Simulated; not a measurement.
# Cu started in the widest void in zincblende ZnO, 65 atoms, charge +1

Wanted: path and barrier of the jump (PBEsol and HSE06).

Program: an electronic-structure code, PAW, plane waves. These are calculated values, not measurements.

## Step 1: Starting point

65 atoms (32 Zn, 32 O, 1 Cu); a = 9.097 Å, b = 9.097 Å, c = 9.097 Å, α = 90.00°, β = 90.00°, γ = 90.00°. All atoms were shaken off their sites by about 0.02 Å along each axis. Defect site 1: (0.500, 0.500, 0.750).

Plan of the steps: (2) PBEsol relaxation at the single k point (¼, ¼, ¼), on 1 × NVIDIA GB200 with 8 threads of Arm Neoverse-V2; (3) HSE06 single point at the single k point (¼, ¼, ¼), on 1 × NVIDIA GB200 with 8 threads of Arm Neoverse-V2; (4) PBEsol band at the single k point (¼, ¼, ¼), on 1 × NVIDIA GB200 with 8 threads of Arm Neoverse-V2; (5) HSE06 single point at the single k point (¼, ¼, ¼), on 1 × NVIDIA GB200 with 8 threads of Arm Neoverse-V2.

## Step 2: PBEsol relaxation in the fixed cell

Input file in.yaml:

```yaml
crystal:
  lattice:
    - [9.097311, 0.000000, 0.000000]
    - [0.000000, 9.097311, 0.000000]
    - [0.000000, 0.000000, 9.097311]
  atoms:
    - { symbol: Zn, position: [0.000444, 0.001526, 0.000985] }
    - { symbol: Zn, position: [0.999159, 0.996675, 0.502025] }
    - { symbol: Zn, position: [0.001788, 0.499312, 0.001953] }
    - { symbol: Zn, position: [0.000223, 0.503401, 0.497376] }
    - { symbol: Zn, position: [0.501827, 0.998475, 0.997268] }
    - { symbol: Zn, position: [0.499116, 0.002876, 0.501579] }
    - { symbol: Zn, position: [0.500489, 0.504106, 0.003716] }
    - { symbol: Zn, position: [0.502063, 0.500854, 0.498336] }
    - { symbol: Zn, position: [0.248117, 0.250826, 0.000842] }
    - { symbol: Zn, position: [0.249311, 0.249273, 0.498816] }
    - { symbol: Zn, position: [0.248138, 0.752528, 0.000535] }
    - { symbol: Zn, position: [0.248011, 0.747785, 0.494959] }
    - { symbol: Zn, position: [0.750479, 0.249859, 0.000584] }
    - { symbol: Zn, position: [0.747562, 0.253386, 0.501066] }
    - { symbol: Zn, position: [0.750066, 0.748807, 0.999243] }
    - { symbol: Zn, position: [0.745129, 0.748641, 0.502975] }
    - { symbol: Zn, position: [0.249662, 0.999981, 0.252708] }
    - { symbol: Zn, position: [0.249684, 0.001934, 0.746900] }
    - { symbol: Zn, position: [0.250342, 0.503305, 0.249710] }
    - { symbol: Zn, position: [0.250929, 0.500409, 0.750400] }
    - { symbol: Zn, position: [0.750454, 0.001193, 0.248811] }
    - { symbol: Zn, position: [0.750984, 0.999430, 0.752141] }
    - { symbol: Zn, position: [0.747381, 0.501017, 0.247579] }
    - { symbol: Zn, position: [0.745978, 0.499342, 0.746851] }
    - { symbol: Zn, position: [0.001933, 0.249285, 0.244840] }
    - { symbol: Zn, position: [0.997935, 0.250285, 0.750590] }
    - { symbol: Zn, position: [0.001373, 0.751623, 0.252448] }
    - { symbol: Zn, position: [0.998559, 0.747494, 0.750683] }
    - { symbol: Zn, position: [0.496170, 0.248713, 0.249036] }
    - { symbol: Zn, position: [0.503714, 0.250906, 0.752835] }
    - { symbol: Zn, position: [0.500772, 0.752867, 0.252501] }
    - { symbol: Zn, position: [0.501849, 0.749651, 0.749429] }
    - { symbol: O, position: [0.126737, 0.123408, 0.121601] }
    - { symbol: O, position: [0.125017, 0.127936, 0.622587] }
    - { symbol: O, position: [0.120508, 0.628857, 0.125910] }
    - { symbol: O, position: [0.128050, 0.623201, 0.627895] }
    - { symbol: O, position: [0.625865, 0.125592, 0.123008] }
    - { symbol: O, position: [0.624282, 0.123353, 0.624877] }
    - { symbol: O, position: [0.624708, 0.626794, 0.127290] }
    - { symbol: O, position: [0.628405, 0.630563, 0.622310] }
    - { symbol: O, position: [0.375939, 0.375794, 0.125033] }
    - { symbol: O, position: [0.377202, 0.379681, 0.622118] }
    - { symbol: O, position: [0.375724, 0.874834, 0.122120] }
    - { symbol: O, position: [0.373332, 0.873684, 0.626941] }
    - { symbol: O, position: [0.874438, 0.375968, 0.124156] }
    - { symbol: O, position: [0.875455, 0.373340, 0.625800] }
    - { symbol: O, position: [0.874446, 0.874824, 0.123543] }
    - { symbol: O, position: [0.873259, 0.870544, 0.627171] }
    - { symbol: O, position: [0.373664, 0.123554, 0.375961] }
    - { symbol: O, position: [0.375312, 0.125732, 0.879342] }
    - { symbol: O, position: [0.375976, 0.625505, 0.374614] }
    - { symbol: O, position: [0.374106, 0.623921, 0.876156] }
    - { symbol: O, position: [0.877873, 0.127472, 0.372752] }
    - { symbol: O, position: [0.877563, 0.122767, 0.871771] }
    - { symbol: O, position: [0.875188, 0.622200, 0.373983] }
    - { symbol: O, position: [0.874343, 0.623954, 0.876579] }
    - { symbol: O, position: [0.126223, 0.377277, 0.376786] }
    - { symbol: O, position: [0.127205, 0.378465, 0.875875] }
    - { symbol: O, position: [0.126756, 0.877599, 0.373448] }
    - { symbol: O, position: [0.125161, 0.877085, 0.877794] }
    - { symbol: O, position: [0.621527, 0.376267, 0.378179] }
    - { symbol: O, position: [0.622657, 0.372990, 0.877148] }
    - { symbol: O, position: [0.621209, 0.878357, 0.376095] }
    - { symbol: O, position: [0.624249, 0.873502, 0.872870] }
    - { symbol: Cu, position: [0.497559, 0.499201, 0.750283] }
  symmetry: { detect: false }
kpoints:
  mp_grid: { grid: [1, 1, 1], shift: [0.25, 0.25, 0.25] }
hamiltonian:
  xc: pbesol
total_charge: 1
scf:
  occupations: { method: fermi_dirac, width: 0.01 }
relax:
  f_tol: 0.03
  max_steps: 80
  escape_saddle: false
  adjacent_minimum: "off"
output:
  forces: true
  eigenvalues: true
  populations: true
  charged_corrections: { epsilon: 8.5 }
```

Launch:

```bash
> dft run in.yaml --threads 8 --pin off --max-ram 118750MiB --runs-dir r --events-out ev --progress --plain --backend cuda --devices 0, --max-vram 170GiB
```

The log of the run:

```text
Pseudopotentials: kind: paw
Functional definition: PBEsol
  exchange = pbesol_x
  correlation = pbesol_c
Crystal: 65 atoms, lattice volume = 752.903 Å³
Basis set: ecut = 420 eV, 14771 PW (Γ), exchange–correlation on 128×128×128 points (8 copies of the dense FFT grid, shifted against one another)
Bands: 362, of which v1, the nominal top of the filled ones, is band 297 counted from 1 (296 counted from 0)
Symmetry: 1 space group operations
k-points: 1
Non-local potential: Zn, projectors of the file, l = 0: 2, l = 1: 2, l = 2: 3, l = 3: 1
Non-local potential: O, projectors of the file, l = 0: 2, l = 1: 2, l = 2: 1
Non-local potential: Cu, projectors of the file, l = 0: 3, l = 1: 2, l = 2: 3, l = 3: 1
PAW form: soft (Blöchl's): semilocal exchange-correlation on the pseudo side does not see the compensation charge
PAW frozen core: Zn, regenerated for the run's functional, and the local potential with it (the file was generated under x = pbe(κ = 0.804, μ = 0.2195149727645171), c = pbe(β = 0.06672455060314922))
PAW frozen core: O, regenerated for the run's functional, and the local potential with it (the file was generated under x = pbe(κ = 0.804, μ = 0.2195149727645171), c = pbe(β = 0.06672455060314922))
PAW frozen core: Cu, regenerated for the run's functional, and the local potential with it (the file was generated under x = pbe(κ = 0.804, μ = 0.2195149727645171), c = pbe(β = 0.06672455060314922))
PAW one-centre angular grid: Zn, 590 points (default); XC on 64 Gauss nodes
PAW one-centre angular grid: O, 110 points (default); XC on 64 Gauss nodes
PAW one-centre angular grid: Cu, 590 points (default); XC on 64 Gauss nodes
Initial density: superposition of atomic densities (neutral atoms scaled as one to the charged cell's electrons: chi_scale 0, normalization atom), corrected by the library's trained network
Initial wavefunctions: pseudopotential atomic-orbital guess
Functional: x = pbesol(κ = 0.804, μ = 0.12345679012345678), c = pbesol(β = 0.046)
SCF iter   1: F=—  HF=-129541.105991 eV  |F-HF|=—  |Δ(HF+E_count)|=         —  Δρ=1.51e-2  dr2=1.53e0  ethr=1.77e-3  ⟨swp⟩=6.0  Hψ=1496  notcnv=0  defer=3
preconditioner: auto → Resta (q_TF=auto, 2.623 Å⁻¹)  ε∞=7.6  [insulator: Δε(μ)=1.575 eV  Ē_g=12.707 eV  σ=0.010 eV  W_gap=1.00  n_scr=250 (ndim 8)  ℏωp=32.8 eV  f_vac=0.019  D(μ)=0.00/eV (n_scr^D=0)  ε∞_Penn≈7.6]
SCF iter   2: F=—  HF=-129540.756071 eV  |F-HF|=—  |Δ(HF+E_count)|=   3.50e-1  Δρ=4.25e-3  dr2=6.19e-2  ethr=2.57e-4  ⟨swp⟩=2.0  Hψ=718  notcnv=0  defer=61
SCF iter   3: F=—  HF=-129540.736799 eV  |F-HF|=—  |Δ(HF+E_count)|=   1.93e-2  Δρ=2.89e-3  dr2=5.84e-2  ethr=1.04e-5  ⟨swp⟩=3.0  Hψ=603  notcnv=0  defer=61
SCF iter   4: F=—  HF=-129540.729176 eV  |F-HF|=—  |Δ(HF+E_count)|=   7.62e-3  Δρ=9.07e-4  dr2=1.11e-2  ethr=9.84e-6  ⟨swp⟩=2.0  Hψ=602  notcnv=0  defer=61
SCF iter   5: F=—  HF=-129540.728001 eV  |F-HF|=—  |Δ(HF+E_count)|=   1.18e-3  Δρ=5.28e-4  dr2=2.07e-3  ethr=1.87e-6  ⟨swp⟩=2.0  Hψ=566  notcnv=0  defer=61
SCF iter   6: F=—  HF=-129540.728212 eV  |F-HF|=—  |Δ(HF+E_count)|=   2.11e-4  Δρ=2.71e-4  dr2=4.51e-4  ethr=3.48e-7  ⟨swp⟩=2.0  Hψ=678  notcnv=0  defer=61
SCF iter   7: F=—  HF=-129540.728017 eV  |F-HF|=—  |Δ(HF+E_count)|=   1.95e-4  Δρ=5.62e-5  dr2=5.54e-5  ethr=7.58e-8  ⟨swp⟩=2.0  Hψ=598  notcnv=0  defer=61
SCF iter   8: F=-129540.728003 eV  HF=-129540.728013 eV  |F-HF|=9.75e-6  |Δ(HF+E_count)|=   3.83e-6  Δρ=5.52e-5  dr2=1.94e-5  ethr=3.79e-9  ⟨swp⟩=12.0  Hψ=2076  notcnv=0
SCF 1 converged in 8 iterations: F = -129540.728003 eV  dr2 = 1.94e-5
relax step   1: F+E_penalty+E_count = -129540.72800300 eV  Δ(F+E_penalty+E_count) = +0.000e0 eV  max|allowed force component| = 2.774e0 eV/Å  Δτ_max = 0.0000 Å  (8 SCF iters, dr2 threshold 2.25e-5 eV, accepted)
[... from here on, the SCF cycles and remarks between the steps are left out ...]
relax step   2: F+E_penalty+E_count = -129541.69196224 eV  Δ(F+E_penalty+E_count) = -9.640e-1 eV  max|allowed force component| = 1.690e0 eV/Å  Δτ_max = 0.0626 Å  (7 SCF iters, dr2 threshold 1.00e-4 eV, accepted)
relax step   3: F+E_penalty+E_count = -129542.33515884 eV  Δ(F+E_penalty+E_count) = -6.432e-1 eV  max|allowed force component| = 1.806e-1 eV/Å  Δτ_max = 0.1122 Å  (7 SCF iters, dr2 threshold 1.00e-4 eV, accepted)
relax step   4: F+E_penalty+E_count = -129542.34440524 eV  Δ(F+E_penalty+E_count) = -9.246e-3 eV  max|allowed force component| = 3.646e-2 eV/Å  Δτ_max = 0.0179 Å  (7 SCF iters, dr2 threshold 2.04e-6 eV, accepted)
relax step   5: F+E_penalty+E_count = -129542.34569406 eV  Δ(F+E_penalty+E_count) = -1.289e-3 eV  max|allowed force component| = 3.224e-2 eV/Å  Δτ_max = 0.0171 Å  (8 SCF iters, accepted)
relax step   6: F+E_penalty+E_count = -129542.34660179 eV  Δ(F+E_penalty+E_count) = -9.077e-4 eV  max|allowed force component| = 1.716e-2 eV/Å  Δτ_max = 0.0126 Å  (8 SCF iters, accepted)
relax step   7: F+E_penalty+E_count = -129542.34692532 eV  Δ(F+E_penalty+E_count) = -3.235e-4 eV  max|allowed force component| = 1.325e-2 eV/Å  Δτ_max = 0.0102 Å  (7 SCF iters, accepted)
relax step   8: F+E_penalty+E_count = -129542.34738977 eV  Δ(F+E_penalty+E_count) = -4.645e-4 eV  max|allowed force component| = 1.815e-2 eV/Å  Δτ_max = 0.0219 Å  (8 SCF iters, accepted)
SCF converged after 8 iterations
Free energy (F): -129542.347390 eV
Harris-Foulkes:  -129542.347390 eV  (|F-HF|=8.99e-8)
Internal energy: -129542.347390 eV  (E = F + TS)
E sigma→0 (E₀):  -129542.347390 eV
Fermi energy:    8.564027 eV
--- Per-component energies (eV) ---
  E_band       = 686.018892
  E_kinetic    = 10070.614587
  E_local      = -69261.816750  (includes V_loc(G=0)·N_el)
  E_nonlocal   = 21804.499973
  E_hartree    = 28649.648959
  E_xc         = -6725.060642
  E_vxc        = -4742.553043  (∫ρ·V_xc dr)
  E_paw        = -63939.591734  (= ΣΔE_a)
  E_vpaw       = -14484.119367  (= ΣTr[D̂ρ^β])
  E_aug_tail   = 0.067531  (compensation charges beyond the density's cutoff)
  E_ewald      = -50167.560085
  E_core_change = 26.850773  (= ΣΔE_core)
  E_smearing   = -0.000000  (= −TS)
  E_closure    = -0.000000  (closes the sum)
  E_deformation_potential = 14.579789  (in the stress; not in F)
  Σ components = -129542.347390   (vs F -129542.347390, Δ=0.00e0)
--- Forces (eV/Å), atoms counted from 1 ---
  atom   1  Zn     0.00035402     0.00162870     0.00047144
  atom   2  Zn    -0.00012775    -0.00164022    -0.00171840
  atom   3  Zn    -0.00237098     0.00323303    -0.00498034
  atom   4  Zn     0.00021245    -0.00605159     0.00659928
  atom   5  Zn     0.00409457     0.00088172    -0.00090123
  atom   6  Zn    -0.00510260     0.00265518     0.00598509
  atom   7  Zn    -0.00369410     0.00355264    -0.00683976
  atom   8  Zn    -0.00498498    -0.00627480     0.00385164
  atom   9  Zn     0.00600083     0.00284258     0.00195570
  atom  10  Zn    -0.00415017    -0.00725186    -0.00292170
  atom  11  Zn    -0.00631610     0.00407971     0.00410134
  atom  12  Zn     0.00332858    -0.00023968     0.00066335
  atom  13  Zn     0.00843203    -0.00629313     0.00358232
  atom  14  Zn    -0.00335661     0.00059211     0.00266079
  atom  15  Zn    -0.00152693     0.00102379    -0.00022962
  atom  16  Zn     0.00848683     0.00443794    -0.00769973
  atom  17  Zn     0.00082557    -0.00373902    -0.00417870
  atom  18  Zn     0.00394160     0.00370673     0.00350733
  atom  19  Zn     0.00089629    -0.00141699    -0.00253530
  atom  20  Zn     0.00015829    -0.00209245    -0.00380779
  atom  21  Zn    -0.00139739     0.00292059     0.00249466
  atom  22  Zn    -0.00307700    -0.00373121     0.00077920
  atom  23  Zn    -0.00247289    -0.00012619     0.00253532
  atom  24  Zn    -0.00869569     0.00285613    -0.00594696
  atom  25  Zn    -0.00155009     0.00382819    -0.00098611
  atom  26  Zn     0.00095271     0.00119150    -0.00374158
  atom  27  Zn     0.00221562    -0.00028385     0.00428276
  atom  28  Zn    -0.00019319    -0.00446673     0.00471461
  atom  29  Zn     0.00133096     0.00392284     0.00241903
  atom  30  Zn     0.00644128     0.00499958     0.00190020
  atom  31  Zn     0.00249787    -0.00761482     0.00125300
  atom  32  Zn    -0.00090349    -0.00513398    -0.00397362
  atom  33  O     -0.00270079     0.00098239    -0.00029571
  atom  34  O      0.00255106     0.00140024     0.00467033
  atom  35  O      0.00159268     0.00073099    -0.00222003
  atom  36  O     -0.00412479     0.00001060    -0.00003379
  atom  37  O     -0.00189890    -0.00455915    -0.00310775
  atom  38  O      0.00101404    -0.00240730    -0.00289700
  atom  39  O      0.00274829     0.00403251     0.00648161
  atom  40  O     -0.00023131     0.00071899     0.00673033
  atom  41  O     -0.00442506    -0.00156649     0.00620089
  atom  42  O     -0.00325593    -0.00632840    -0.01815415
  atom  43  O     -0.00074938    -0.00166138    -0.00267569
  atom  44  O      0.00040437     0.00514998    -0.00110838
  atom  45  O      0.00171232    -0.00227899    -0.00302449
  atom  46  O      0.00532706     0.00111077     0.00051134
  atom  47  O     -0.00052809     0.00152137    -0.00120492
  atom  48  O     -0.00189385    -0.00257744    -0.00028654
  atom  49  O      0.00231055     0.00024753     0.00153642
  atom  50  O     -0.00606405    -0.00466869    -0.00221975
  atom  51  O      0.00113729     0.00286661    -0.00376969
  atom  52  O      0.00902621    -0.00050332     0.00630941
  atom  53  O     -0.00005976    -0.00145343    -0.00246181
  atom  54  O      0.00003642     0.00162880     0.00256960
  atom  55  O     -0.00246871     0.00357736     0.00078085
  atom  56  O      0.00693097    -0.00037158     0.00087276
  atom  57  O      0.00095408     0.00408400     0.00058244
  atom  58  O     -0.00228078    -0.00067227     0.00122812
  atom  59  O     -0.00130505    -0.00019272    -0.00088200
  atom  60  O     -0.00086277    -0.00087821    -0.00195624
  atom  61  O      0.00022858     0.00093167    -0.00265517
  atom  62  O      0.00068013     0.00133909    -0.00033835
  atom  63  O      0.00137426     0.00027555    -0.00079505
  atom  64  O     -0.00093734     0.00447172     0.00119313
  atom  65  Cu    -0.00451452     0.00302235     0.00710491
  max |Σ_I F_I| component: 2.32e-5 eV/Å
--- Charged-cell corrections in eV (Makov–Payne, q = +1.000 e, ε = 8.500) ---
  F (periodic)     = -129542.347390  (uncorrected; the corrections below are reported, never added to it)
  E_corr1          = +0.264177  (monopole, q²α_M/2εL)
  F Makov-Payne    = -129542.083213  (F + E_corr1; no measured alignment; for a localised charge, not one spread in a band: unchecked)
--- Band table (eV) ---
  k-point 0: bands = [... 285 lower levels ..., "6.9750", "6.9758", "7.0313", "7.0326", "7.0963", "7.3591", "7.3601", "7.5333", "7.5410", "7.8691", "7.9161", "7.9374", "9.1895", "10.4851", "10.7133", "10.7143", "11.5587", "11.7626", "11.7633", "12.0815", "12.2408", "12.2916", "12.2950", "12.9173", ... 53 higher levels ...]
--- Relaxed structure (8 steps of the walk, 8 accepted, 0 SCFs on fresh bases) ---
  F+E_penalty+E_count = -129542.34738977 eV   max|allowed force component| = 1.815e-2 eV/Å
  atoms:
    - { symbol: Zn, position: [9.277196770030033e-5, 0.0006739014098386107, 0.0014247776053642476] }
    - { symbol: Zn, position: [0.999801601143238, 1.000396236181785, 0.4986299163487802] }
[... 17 atoms left out ...]
    - { symbol: Zn, position: [0.229708435082796, 0.5017433405343213, 0.7511322700720336] }
[... 3 atoms left out ...]
    - { symbol: Zn, position: [0.7663234667190928, 0.5006727200593489, 0.7504147030181326] }
[... 5 atoms left out ...]
    - { symbol: Zn, position: [0.5007226791763825, 0.23083146202380536, 0.7507133077956356] }
[... 1 atom left out ...]
    - { symbol: Zn, position: [0.5005168414776067, 0.7673379154446389, 0.750272521137961] }
[... 7 atoms left out ...]
    - { symbol: O, position: [0.6288339583171344, 0.6290841710025001, 0.6234835897501486] }
[... 1 atom left out ...]
    - { symbol: O, position: [0.3700184142514532, 0.3702538480457985, 0.6194228004855266] }
[... 9 atoms left out ...]
    - { symbol: O, position: [0.3733484949821028, 0.6301622679750953, 0.8793718601662543] }
[... 9 atoms left out ...]
    - { symbol: O, position: [0.6291409520817113, 0.3738486897946382, 0.8788864394301207] }
[... 2 atoms left out ...]
    - { symbol: Cu, position: [0.49234881795902397, 0.4946991729481202, 0.7461219983812583] }
--- Löwdin populations: 65 sites ---
  site symbol       q [e]
     0     Zn     10.5745
     1     Zn     10.5742
     2     Zn     10.5746
     3     Zn     10.5741
     4     Zn     10.5745
     5     Zn     10.5741
     6     Zn     10.5909
     7     Zn     10.5953
     8     Zn     10.5692
     9     Zn     10.5646
    10     Zn     10.5684
    11     Zn     10.5693
    12     Zn     10.5688
    13     Zn     10.5694
    14     Zn     10.5699
    15     Zn     10.5693
    16     Zn     10.5742
    17     Zn     10.5742
    18     Zn     10.5740
    19     Zn     10.5975
    20     Zn     10.5745
    21     Zn     10.5744
    22     Zn     10.5745
    23     Zn     10.5896
    24     Zn     10.5743
    25     Zn     10.5741
    26     Zn     10.5745
    27     Zn     10.5746
    28     Zn     10.5740
    29     Zn     10.5963
    30     Zn     10.5745
    31     Zn     10.5902
    32      O      7.2335
    33      O      7.2316
    34      O      7.2326
    35      O      7.2288
    36      O      7.2327
    37      O      7.2290
    38      O      7.2298
    39      O      7.1914
    40      O      7.2299
    41      O      7.1720
    42      O      7.2325
    43      O      7.2300
    44      O      7.2326
    45      O      7.2302
    46      O      7.2334
    47      O      7.2327
    48      O      7.2318
    49      O      7.2290
    50      O      7.2292
    51      O      7.1873
    52      O      7.2335
    53      O      7.2328
    54      O      7.2329
    55      O      7.2300
    56      O      7.2317
    57      O      7.2288
    58      O      7.2335
    59      O      7.2327
    60      O      7.2292
    61      O      7.1894
    62      O      7.2328
    63      O      7.2299
    64     Cu     18.4391
  spilling = 0.009928 (of n_electrons = 594.000000)
```

Wall time 6.7 s (1 × NVIDIA GB200 with 8 threads of Arm Neoverse-V2, shared host); peak host memory 1.9 GiB.

The walk:

```
accepted step  energy change (eV)  largest force component (eV/Å)  SCF cycles
            1               0.000                           2.774           8
            2              -0.964                           1.690           7
            3              -1.607                           0.181           7
            4              -1.616                           0.036           7
            5              -1.618                           0.032           8
            6              -1.619                           0.017           8
            7              -1.619                           0.013           7
            8              -1.619                           0.018           8
```

Largest shifts, less the median shift:

```
atom  shift (Å)      dx      dy      dz
Zn24      0.191   0.188   0.014   0.028
Zn20      0.190  -0.190   0.014   0.003
Zn30      0.184  -0.024  -0.181  -0.023
Zn32      0.163  -0.009   0.163   0.004
 Zn8      0.161  -0.004   0.010  -0.161
 Zn7      0.124   0.003  -0.030   0.120
Zn16      0.112   0.079   0.051  -0.060
 O42      0.108  -0.062  -0.084  -0.029
```

Neighbours of the placed atom Cu65, before and after:

```
atom  before (Å)  after (Å)  own shift (Å)
 O42       1.934      1.962          0.111
 O52       1.965      2.040          0.064
 O62       1.986      2.053          0.062
 O40       2.049      2.069          0.018
Zn20       2.244      2.391          0.194
Zn30       2.260      2.402          0.186
 Zn8       2.292      2.413          0.157
 Zn7       2.306      2.470          0.128
```

At the single k point (¼, ¼, ¼) the filled levels end at 7.937 eV and the empty ones begin at 9.190 eV, a spacing of 1.25 eV.

(Continued in part 2 of 2.)
